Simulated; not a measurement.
# MnO: the cost of one run

Computed with an electronic-structure code (reference: DFT PBE, plane waves, PAW, scalar-relativistic, collinear spin, unless a step's input says otherwise).

**1. The starting structure**

The structure is cubic, space group Fm-3m (No. 225). Conventional cell: a = 4.536 Å, b = 4.536 Å, c = 4.536 Å, α = 90.00°, β = 90.00°, γ = 90.00°. Mn (site symmetry m-3m) is surrounded by 6 O at 2.27 Å. Around O (site symmetry m-3m) lie 6 Mn at 2.27 Å.

As a file:

```
Mn O
1.0
     4.53607    2.26803    2.26803
     2.26803    4.53607    2.26803
     2.26803    2.26803    4.53607
Mn O
2 2
Direct
  0.00000 0.00000 0.00000
  0.50000 0.50000 0.50000
  0.25000 0.25000 0.25000
  0.75000 0.75000 0.75000
```

**2. Reference**

input.yaml reads:

```yaml
crystal:
  lattice:
    - [4.5360684, 2.2680342, 2.2680342]
    - [2.2680342, 4.5360684, 2.2680342]
    - [2.2680342, 2.2680342, 4.5360684]
  atoms:
    - { symbol: Mn, position: [0.0, 0.0, 0.0], spin: 4.1 }
    - { symbol: Mn, position: [0.5, 0.5, 0.5], spin: -4.1 }
    - { symbol: O, position: [0.25, 0.25, 0.25] }
    - { symbol: O, position: [0.75, 0.75, 0.75] }
kpoints:
  mp_grid: { grid: [7, 7, 7], shift: [0, 0, 0] }
magnetization:
  spin_polarized: true
scf:
  occupations: { method: gaussian, width: 0.0104 }
hamiltonian:
  pseudopotentials: { kind: paw }
  xc: pbe
basis:
  ecutwfc: 420
output:
  forces: true
  stress: true
  eigenvalues: true
```

Started as:

```sh
dft run input.yaml --threads 1 --pin off --max-ram 2560MiB --backend cpu --events-out ev --progress --plain --runs-dir out
```

Q: Estimate wall time and peak memory on 1 thread of Intel Xeon Platinum 8259CL at 2.50GHz (Skylake/Cascade Lake), shared host.

About 6.3 s, with a peak of 0.46 GiB.
